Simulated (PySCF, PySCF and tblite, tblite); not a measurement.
# C₃H₃FO₃: telling isomers apart by computed NMR, part 2 of 4

PySCF and tblite. Atoms count from 0. Earlier steps stand in the parts before.

## Step 7: Shieldings, isomer B, conformer 1: PBE0/pcSseg-1

What the job is given:

```
{"job": {"xc": "PBE0", "basis": "pcSseg-1", "kind": "nmr", "pop": false}, "charge": 0, "multiplicity": 1}
O      1.327098     1.258892     0.437553
C      1.075475     0.142473     0.083606
O      1.973306    -0.705391    -0.414894
C     -0.290888    -0.479886     0.105279
O     -1.130149    -0.153486     1.192568
C     -1.473366     0.390598    -0.001182
F     -2.571857    -0.109804    -0.603210
H      2.856235    -0.299920    -0.435816
H     -0.355130    -1.503653    -0.248839
H     -1.401843     1.464832    -0.137593
```

Log:

```text
coarse grid: 9464 points
cycle   1  E = -440.8132410187  dE =  1.541e+00  |g| = 1.105e+00  |ddm| = 2.941e+00
cycle   2  E = -440.3451955047  dE =  4.680e-01  |g| = 1.958e+00  |ddm| = 2.022e+00
cycle   3  E = -441.0129696574  dE = -6.678e-01  |g| = 3.081e-01  |ddm| = 1.472e+00
cycle   4  E = -441.0286927505  dE = -1.572e-02  |g| = 1.002e-01  |ddm| = 2.415e-01
cycle   5  E = -441.0303308108  dE = -1.638e-03  |g| = 2.148e-02  |ddm| = 6.544e-02
cycle   6  E = -441.0304157985  dE = -8.499e-05  |g| = 8.182e-03  |ddm| = 2.116e-02
cycle   7  E = -441.0304275881  dE = -1.179e-05  |g| = 2.049e-03  |ddm| = 5.986e-03
cycle   8  E = -441.0304283033  dE = -7.151e-07  |g| = 6.453e-04  |ddm| = 1.702e-03
final grid: 94968 points
cycle   9  E = -441.1078704366  dE = -2.066e-05  |g| = 1.299e-02  |ddm| = 2.131e-02
cycle  10  E = -441.1078147518  dE =  5.568e-05  |g| = 2.203e-02  |ddm| = 2.012e-02
cycle  11  E = -441.1078983362  dE = -8.358e-05  |g| = 2.314e-03  |ddm| = 1.352e-02
cycle  12  E = -441.1078992964  dE = -9.603e-07  |g| = 3.272e-04  |ddm| = 1.532e-03
cycle  13  E = -441.1078993111  dE = -1.465e-08  |g| = 1.540e-04  |ddm| = 3.139e-04
cycle  14  E = -441.1078993155  dE = -4.441e-09  |g| = 4.330e-05  |ddm| = 1.364e-04
cycle  15  E = -441.1078993158  dE = -2.797e-10  |g| = 1.250e-05  |ddm| = 3.137e-05
converged SCF energy = -441.1078993158

GIAO shielding tensors (ppm)
atom      isotropic    diamagn.    paramagn.     s11        s22        s33       span
  0 O      -87.964     402.113    -490.077   -331.225   -227.400    294.734    625.959
  1 C       14.015     248.424    -234.408    -87.980     53.385     76.642    164.622
  2 O      122.913     391.356    -268.443    -35.296    156.886    247.149    282.445
  3 C      136.845     250.060    -113.215     95.252    124.526    190.758     95.506
  4 O      242.613     395.127    -152.514    105.658    235.313    386.868    281.211
  5 C       96.835     248.210    -151.376     47.740     79.241    163.523    115.784
  6 F      342.086     469.656    -127.570    260.885    338.526    426.847    165.962
  7 H       25.232      29.449      -4.216     19.425     22.319     33.952     14.527
  8 H       28.318      29.946      -1.628     21.758     28.698     34.498     12.740
  9 H       26.154      28.823      -2.669     20.589     26.430     31.443     10.855
```

Run time: 10 s. Hardware: 1 thread of Arm Neoverse V1, shared host.

Key values: HOMO -8.56 eV, LUMO -0.71 eV; dipole 2.40 D.

## Step 8: Shieldings, isomer B, conformer 2: PBE0/pcSseg-1

What the job is given:

```
{"job": {"xc": "PBE0", "basis": "pcSseg-1", "kind": "nmr", "pop": false}, "charge": 0, "multiplicity": 1}
O      1.024591    -1.899885    -0.778621
C      0.808955    -0.798475    -0.358336
O      1.622741     0.240392    -0.533407
C     -0.432548    -0.428991     0.399783
O     -0.341275     0.580597     1.382533
C     -1.026088     0.911067     0.259327
F     -2.364924     1.023882     0.375522
H      2.428512    -0.030490    -1.003297
H     -1.085054    -1.263101     0.639859
H     -0.626028     1.669658    -0.405892
```

Log:

```text
coarse grid: 9464 points
cycle   1  E = -440.8126653541  dE =  1.543e+00  |g| = 1.106e+00  |ddm| = 2.938e+00
cycle   2  E = -440.3562927772  dE =  4.564e-01  |g| = 1.942e+00  |ddm| = 2.158e+00
cycle   3  E = -441.0140156825  dE = -6.577e-01  |g| = 2.957e-01  |ddm| = 1.577e+00
cycle   4  E = -441.0282783064  dE = -1.426e-02  |g| = 1.019e-01  |ddm| = 2.464e-01
cycle   5  E = -441.0299349788  dE = -1.657e-03  |g| = 2.536e-02  |ddm| = 7.038e-02
cycle   6  E = -441.0300481010  dE = -1.131e-04  |g| = 9.152e-03  |ddm| = 2.348e-02
cycle   7  E = -441.0300624133  dE = -1.431e-05  |g| = 2.163e-03  |ddm| = 7.131e-03
cycle   8  E = -441.0300632398  dE = -8.264e-07  |g| = 5.911e-04  |ddm| = 1.734e-03
final grid: 94968 points
cycle   9  E = -441.1077846820  dE = -2.056e-05  |g| = 1.325e-02  |ddm| = 2.006e-02
cycle  10  E = -441.1077278630  dE =  5.682e-05  |g| = 2.234e-02  |ddm| = 2.155e-02
cycle  11  E = -441.1078138815  dE = -8.602e-05  |g| = 2.179e-03  |ddm| = 1.429e-02
cycle  12  E = -441.1078147102  dE = -8.287e-07  |g| = 3.477e-04  |ddm| = 1.453e-03
cycle  13  E = -441.1078147262  dE = -1.602e-08  |g| = 1.842e-04  |ddm| = 3.776e-04
cycle  14  E = -441.1078147327  dE = -6.450e-09  |g| = 4.138e-05  |ddm| = 1.631e-04
cycle  15  E = -441.1078147329  dE = -2.432e-10  |g| = 1.213e-05  |ddm| = 3.051e-05
converged SCF energy = -441.1078147329

GIAO shielding tensors (ppm)
atom      isotropic    diamagn.    paramagn.     s11        s22        s33       span
  0 O     -115.831     400.321    -516.153   -391.683   -227.604    271.794    663.476
  1 C       14.737     247.236    -232.499    -90.522     55.671     79.063    169.585
  2 O      137.879     392.500    -254.620    -16.926    173.853    256.710    273.636
  3 C      135.302     250.169    -114.867     92.560    119.209    194.137    101.578
  4 O      242.504     395.594    -153.090    112.762    224.889    389.862    277.100
  5 C       97.145     248.168    -151.023     47.878     79.933    163.624    115.746
  6 F      340.519     469.405    -128.886    258.638    337.160    425.761    167.123
  7 H       25.560      29.579      -4.019     19.634     22.451     34.594     14.960
  8 H       28.352      29.426      -1.074     22.118     28.065     34.875     12.757
  9 H       26.138      28.723      -2.585     20.325     26.631     31.458     11.133
```

Wall time 10 s (1 thread of Arm Neoverse V1, shared host).

Key values: HOMO -8.47 eV, LUMO -0.67 eV; dipole 2.09 D.

## Step 9: Boltzmann average, isomer B: properties at PBE0/pcSseg-1

What the job is given:

```
{"job": {"study": "conf", "smiles": "O=C(O)[C@H]1O[C@@H]1F", "search": {"seed": 5482, "n_embed": 200, "ff_keep": 26, "window": 2.5, "nmax": 6, "temps": [250, 298.15, 350], "t_ref": 298.15, "order": 0.0005}, "level": {"nmr": {"xc": "PBE0", "basis": "pcSseg-1"}}, "kind": "conf"}, "charge": 0, "multiplicity": 1}
O      1.327098     1.258892     0.437553
C      1.075475     0.142473     0.083606
O      1.973306    -0.705391    -0.414894
C     -0.290888    -0.479886     0.105279
O     -1.130149    -0.153486     1.192568
C     -1.473366     0.390598    -0.001182
F     -2.571857    -0.109804    -0.603210
H      2.856235    -0.299920    -0.435816
H     -0.355130    -1.503653    -0.248839
H     -1.401843     1.464832    -0.137593
```

Log:

```text
conformer  sym    E(xTB)   E(DFT)   G(298.15 K)  weight  dipole/D
    1     C1      0.000    0.000    0.000   0.5300    2.395
    2     C1      0.158    0.020    0.071   0.4700    2.092

mean shielding (ppm) by class
class atoms           250 K   298.15 K      350 K
  0 O  0           -100.992   -101.062   -101.121
  1 C  1             14.353     14.355     14.356
  2 O  2             129.91    129.947    129.979
  3 C  3            136.124     136.12    136.116
  4 O  4            242.562    242.562    242.562
  5 C  5              96.98     96.981     96.981
  6 F  6            341.354     341.35    341.346
  7 H  7             25.385     25.386     25.387
  8 H  8             28.334     28.334     28.334
  9 H  9             26.147     26.146     26.146
```

The search (ETKDG and KDG, MMFF94s, GFN2-xTB) embedded 200 structures, kept 2 distinct ones after the force field and 2 after xTB; 2 were carried on (window 2.5 kcal/mol at the search's own energies). Energies: PBE0/pcSseg-1 with D3(BJ).

The conformers at 298 K:

```csv
no.,group,mirror pair,ΔE xTB,ΔE DFT,ΔG,weight (%),μ (D),O0–C1–O2–H7 (°),O2–C1–C3–O4 (°),"A, B, C (GHz)"
1,C1,no,0.00,0.00,0.00,53.0,2.40,1,144,"6.49, 1.62, 1.51"
2,C1,no,0.16,0.02,0.07,47.0,2.09,-3,-33,"6.48, 1.67, 1.53"
```

Energies in kcal/mol. ΔG holds xTB vibrations and rotation, symmetry numbers and mirror pairs.

Weights (%) by temperature:

```csv
no.,250 K,298 K,350 K
1,53.2,53.0,52.8
2,46.8,47.0,47.2
```

Other ways of weighting, at the same temperature:

```csv
scheme,1,2,mean μ (D)
DFT free energy,53,47,2.25
"DFT energy, symmetry counted",51,49,2.25
DFT energy alone,51,49,2.25
"xTB energy, symmetry counted",57,43,2.26
xTB free energy,59,41,2.27
lowest conformer only,100,0,2.40
equal weights,50,50,2.24
```

Shifts against references run at the same level (17O H2O 336.1, 19F CFCl3 170.9, 1H TMS 31.72, 13C TMS 186.9 ppm of shielding), by class of atoms, at 298 K:

```csv
atoms,environment,no. 1,no. 2,average
C1,carboxylic acid carbon,172.9,172.2,172.6
C5,three-membered-ring carbon bearing a halogen,90.1,89.8,89.9
C3,epoxide ring carbon,50.1,51.6,50.8
H7,hydrogen on an acid hydroxyl oxygen,6.48,6.16,6.33
H9,hydrogen on a three-membered-ring carbon bearing a halogen,5.56,5.58,5.57
H8,hydrogen on an epoxide ring carbon,3.40,3.36,3.38
O0,carbonyl oxygen,424.0,451.9,437.1
O2,acid hydroxyl oxygen,213.2,198.2,206.1
O4,ether oxygen,93.5,93.6,93.5
F6,fluorine on an sp3 carbon,-171.1,-169.6,-170.4
```

Effective distances for nuclear Overhauser effects, ⟨r⁻⁶⟩^(−1/6) over all pairs of two classes (Å): H8···H9 3.15; H7···H8 3.65; H7···H9 3.89.

## Step 10: GFN2-xTB relaxation, isomer C, conformer 1

What the job is given:

```
{"job": {"xc": "GFN2-xTB", "basis": "xTB", "kind": "relax"}, "charge": 0, "multiplicity": 1}
O      1.597700    -0.634500     1.127700
C      1.766100    -0.150500     0.010200
O      0.862500     0.467900    -0.744400
C     -0.423500     0.686100    -0.147200
F     -0.514600     1.677500     0.823600
C     -1.376800    -0.474200    -0.027300
O     -1.549800     0.551300    -1.017400
H      2.735400    -0.186600    -0.516400
H     -2.040000    -0.483600     0.823100
H     -1.048100    -1.448900    -0.354400
```

Log:

```text
step      E/eV     max force
  0    -675.84245    3.092
  1    -676.03291    4.533
  2    -676.17212    1.282
  3    -676.21102    0.622
  4    -676.22950    0.338
  5    -676.24117    0.265
  6    -676.24727    0.200
  7    -676.25013    0.120
  8    -676.25107    0.080
  9    -676.25169    0.065
 10    -676.25205    0.051
 11    -676.25234    0.051
 12    -676.25261    0.048
 13    -676.25291    0.057
 14    -676.25322    0.052
 15    -676.25357    0.054
 16    -676.25406    0.061
 17    -676.25468    0.078
 18    -676.25528    0.075
 19    -676.25569    0.051
 20    -676.25595    0.051
 21    -676.25618    0.053
 22    -676.25648    0.048
 23    -676.25677    0.042
 24    -676.25699    0.038
 25    -676.25699    0.038
 26    -676.25707    0.034
 27    -676.25722    0.066
 28    -676.25728    0.035
 29    -676.25733    0.033
 30    -676.25746    0.025
 31    -676.25752    0.033
 32    -676.25768    0.042
 33    -676.25783    0.044
 34    -676.25799    0.044
 35    -676.25812    0.048
 36    -676.25829    0.053
 37    -676.25848    0.053
 38    -676.25868    0.047
 39    -676.25888    0.036
 40    -676.25909    0.040
 41    -676.25934    0.039
 42    -676.25955    0.034
 43    -676.25969    0.029
 44    -676.25977    0.030
 45    -676.25986    0.028
 46    -676.25996    0.034
 47    -676.26008    0.036
 48    -676.26017    0.028
 49    -676.26026    0.032
 50    -676.26036    0.034
 51    -676.26048    0.031
 52    -676.26063    0.034
 53    -676.26079    0.032
 54    -676.26096    0.038
 55    -676.26112    0.036
 56    -676.26125    0.029
 57    -676.26133    0.022
 58    -676.26137    0.034
 59    -676.26139    0.015
 60    -676.26141    0.011
 61    -676.26142    0.009
 62    -676.26143    0.010
 63    -676.26146    0.015
 64    -676.26149    0.018
 65    -676.26153    0.017
 66    -676.26155    0.012
 67    -676.26156    0.010
 68    -676.26157    0.013
 69    -676.26158    0.013
 70    -676.26159    0.008
 71    -676.26160    0.005
 72    -676.26160    0.005
 73    -676.26160    0.006
 74    -676.26161    0.006
 75    -676.26161    0.004
 76    -676.26161    0.005
```

Relaxing gained 0.419 eV and moved the atoms by 0.15 Å on average (rms).

GFN2-xTB relaxation, isomer C, conformer 2:

What the job is given:

```
{"job": {"xc": "GFN2-xTB", "basis": "xTB", "kind": "relax"}, "charge": 0, "multiplicity": 1}
O      2.319500     0.792000    -0.071700
C      1.940200    -0.239300     0.443800
O      0.688500    -0.609900     0.762500
C     -0.333300     0.353100     0.420300
F     -0.328500     1.554100     1.110900
C     -1.694900    -0.212600     0.111500
O     -0.841100     0.332200    -0.910500
H      2.634400    -1.047600     0.760500
H     -2.546700     0.367900     0.409700
H     -1.829300    -1.285200     0.141500
```

Log:

```text
step      E/eV     max force
  0    -675.83465    2.838
  1    -676.06352    3.164
  2    -676.16013    1.652
  3    -676.19866    0.541
  4    -676.21091    0.332
  5    -676.22519    0.313
  6    -676.23169    0.227
  7    -676.23452    0.119
  8    -676.23557    0.080
  9    -676.23637    0.077
 10    -676.23685    0.060
 11    -676.23715    0.057
 12    -676.23742    0.050
 13    -676.23771    0.056
 14    -676.23798    0.054
 15    -676.23820    0.040
 16    -676.23841    0.040
 17    -676.23866    0.054
 18    -676.23893    0.061
 19    -676.23918    0.046
 20    -676.23940    0.049
 21    -676.23962    0.050
 22    -676.23987    0.051
 23    -676.24013    0.050
 24    -676.24036    0.043
 25    -676.24054    0.045
 26    -676.24069    0.039
 27    -676.24069    0.039
 28    -676.24075    0.037
 29    -676.24083    0.031
 30    -676.24090    0.029
 31    -676.24099    0.022
 32    -676.24107    0.023
 33    -676.24112    0.022
 34    -676.24118    0.026
 35    -676.24122    0.025
 36    -676.24127    0.019
 37    -676.24132    0.023
 38    -676.24139    0.024
 39    -676.24146    0.028
 40    -676.24154    0.025
 41    -676.24161    0.024
 42    -676.24167    0.022
 43    -676.24174    0.030
 44    -676.24180    0.030
 45    -676.24187    0.023
 46    -676.24195    0.030
 47    -676.24204    0.034
 48    -676.24212    0.028
 49    -676.24217    0.020
 50    -676.24220    0.017
 51    -676.24222    0.015
 52    -676.24224    0.015
 53    -676.24226    0.013
 54    -676.24228    0.010
 55    -676.24229    0.009
 56    -676.24230    0.011
 57    -676.24231    0.014
 58    -676.24234    0.017
 59    -676.24237    0.014
 60    -676.24239    0.015
 61    -676.24241    0.015
 62    -676.24242    0.010
 63    -676.24243    0.005
 64    -676.24243    0.003
```

Relaxing gained 0.408 eV and moved the atoms by 0.10 Å on average (rms).

**GFN2-xTB relaxation, isomer C, conformer 3**

What the job is given:

```
{"job": {"xc": "GFN2-xTB", "basis": "xTB", "kind": "relax"}, "charge": 0, "multiplicity": 1}
O      1.465600     0.605500     1.265500
C      1.733800    -0.072800     0.288600
O      0.917500    -0.648800    -0.600000
C     -0.517200    -0.600000    -0.459800
F     -1.228200    -1.375300    -1.360100
C     -1.223200     0.623000     0.031000
O     -1.069100    -0.540900     0.859900
H      2.780600    -0.312000     0.014300
H     -2.199600     0.824200    -0.360300
H     -0.651200     1.501800     0.298400
```

Log:

```text
step      E/eV     max force
  0    -675.79757    2.818
  1    -675.97175    3.803
  2    -676.08622    1.284
  3    -676.13255    0.689
  4    -676.16137    0.513
  5    -676.18624    0.390
  6    -676.19705    0.249
  7    -676.20299    0.155
  8    -676.20465    0.136
  9    -676.20606    0.110
 10    -676.20711    0.127
 11    -676.20822    0.117
 12    -676.20939    0.099
 13    -676.21059    0.086
 14    -676.21159    0.085
 15    -676.21250    0.087
 16    -676.21362    0.115
 17    -676.21492    0.128
 18    -676.21594    0.085
 19    -676.21652    0.055
 20    -676.21691    0.059
 21    -676.21742    0.077
 22    -676.21811    0.092
 23    -676.21873    0.068
 24    -676.21912    0.061
 25    -676.21942    0.063
 26    -676.21981    0.068
 27    -676.22034    0.088
 28    -676.22098    0.077
 29    -676.22172    0.079
 30    -676.22261    0.086
 31    -676.22368    0.098
 32    -676.22478    0.123
 33    -676.22568    0.098
 34    -676.22626    0.111
 35    -676.22618    0.243
 36    -676.22702    0.073
 37    -676.22728    0.059
 38    -676.22754    0.037
 39    -676.22754    0.037
 40    -676.22758    0.050
 41    -676.22765    0.036
 42    -676.22775    0.028
 43    -676.22783    0.030
 44    -676.22793    0.030
 45    -676.22804    0.034
 46    -676.22816    0.031
 47    -676.22826    0.029
 48    -676.22833    0.023
 49    -676.22838    0.020
 50    -676.22843    0.020
 51    -676.22846    0.017
 52    -676.22849    0.016
 53    -676.22851    0.014
 54    -676.22853    0.010
 55    -676.22854    0.012
 56    -676.22855    0.011
 57    -676.22856    0.007
 58    -676.22857    0.007
 59    -676.22858    0.009
 60    -676.22858    0.008
 61    -676.22859    0.008
 62    -676.22860    0.008
 63    -676.22861    0.008
 64    -676.22862    0.010
 65    -676.22863    0.011
 66    -676.22864    0.012
 67    -676.22867    0.015
 68    -676.22869    0.017
 69    -676.22873    0.020
 70    -676.22877    0.022
 71    -676.22882    0.026
 72    -676.22886    0.024
 73    -676.22890    0.015
 74    -676.22893    0.016
 75    -676.22896    0.015
 76    -676.22898    0.013
 77    -676.22900    0.014
 78    -676.22903    0.014
 79    -676.22905    0.017
 80    -676.22907    0.016
 81    -676.22908    0.015
 82    -676.22910    0.012
 83    -676.22913    0.013
 84    -676.22915    0.012
 85    -676.22916    0.009
 86    -676.22917    0.008
 87    -676.22917    0.008
 88    -676.22918    0.008
 89    -676.22918    0.009
 90    -676.22919    0.006
 91    -676.22919    0.004
```

The energy fell by 0.432 eV, and the atoms moved 0.26 Å (root mean square).

## Step 11: Shieldings, isomer C, conformer 1: PBE0/pcSseg-1

What the job is given:

```
{"job": {"xc": "PBE0", "basis": "pcSseg-1", "kind": "nmr", "pop": false}, "charge": 0, "multiplicity": 1}
O      1.488241    -0.880217     0.943367
C      1.732325    -0.184012     0.014237
O      0.856449     0.604491    -0.641966
C     -0.431415     0.676810    -0.158077
F     -0.545445     1.732482     0.679350
C     -1.307848    -0.471943     0.047581
O     -1.459605     0.474760    -1.005318
H      2.709896    -0.072394    -0.475524
H     -2.055519    -0.418179     0.827608
H     -0.978198    -1.457144    -0.253785
```

Log:

```text
coarse grid: 9464 points
cycle   1  E = -440.7937636328  dE =  1.587e+00  |g| = 1.101e+00  |ddm| = 2.900e+00
cycle   2  E = -440.3282511305  dE =  4.655e-01  |g| = 1.950e+00  |ddm| = 1.608e+00
cycle   3  E = -440.9932205403  dE = -6.650e-01  |g| = 3.164e-01  |ddm| = 1.158e+00
cycle   4  E = -441.0099994386  dE = -1.678e-02  |g| = 8.688e-02  |ddm| = 2.176e-01
cycle   5  E = -441.0111852675  dE = -1.186e-03  |g| = 2.098e-02  |ddm| = 4.800e-02
cycle   6  E = -441.0112536121  dE = -6.834e-05  |g| = 8.375e-03  |ddm| = 1.524e-02
cycle   7  E = -441.0112656124  dE = -1.200e-05  |g| = 1.660e-03  |ddm| = 5.634e-03
cycle   8  E = -441.0112660967  dE = -4.843e-07  |g| = 5.292e-04  |ddm| = 1.201e-03
final grid: 94968 points
cycle   9  E = -441.0899929593  dE = -1.983e-05  |g| = 1.414e-02  |ddm| = 1.878e-02
cycle  10  E = -441.0899443379  dE =  4.862e-05  |g| = 2.193e-02  |ddm| = 1.712e-02
cycle  11  E = -441.0900257853  dE = -8.145e-05  |g| = 2.159e-03  |ddm| = 1.093e-02
cycle  12  E = -441.0900265966  dE = -8.113e-07  |g| = 3.298e-04  |ddm| = 1.297e-03
cycle  13  E = -441.0900266115  dE = -1.489e-08  |g| = 1.801e-04  |ddm| = 3.139e-04
cycle  14  E = -441.0900266173  dE = -5.835e-09  |g| = 3.982e-05  |ddm| = 1.247e-04
cycle  15  E = -441.0900266176  dE = -2.291e-10  |g| = 1.127e-05  |ddm| = 2.675e-05
converged SCF energy = -441.0900266176

GIAO shielding tensors (ppm)
atom      isotropic    diamagn.    paramagn.     s11        s22        s33       span
  0 O     -123.226     401.464    -524.690   -416.087   -252.773    299.183    715.270
  1 C       23.955     246.300    -222.344    -86.546     70.820     87.592    174.138
  2 O       89.939     400.802    -310.864    -79.902    147.457    202.261    282.163
  3 C       83.891     244.642    -160.751     37.983     79.483    134.207     96.223
  4 F      303.361     473.546    -170.185    175.406    315.969    418.709    243.303
  5 C      132.823     253.705    -120.882     88.458    141.039    168.971     80.512
  6 O      267.964     397.322    -129.358    113.428    305.848    384.616    271.188
  7 H       23.674      26.288      -2.614     19.219     23.712     28.090      8.872
  8 H       28.374      29.512      -1.138     23.898     26.405     34.818     10.920
  9 H       28.611      30.949      -2.338     24.880     26.423     34.531      9.650
```

It took 11 s on 1 thread of Arm Neoverse V1, shared host.

This run: HOMO -9.02 eV, LUMO -0.63 eV; dipole 1.37 D.

[end of part 2 of 4]
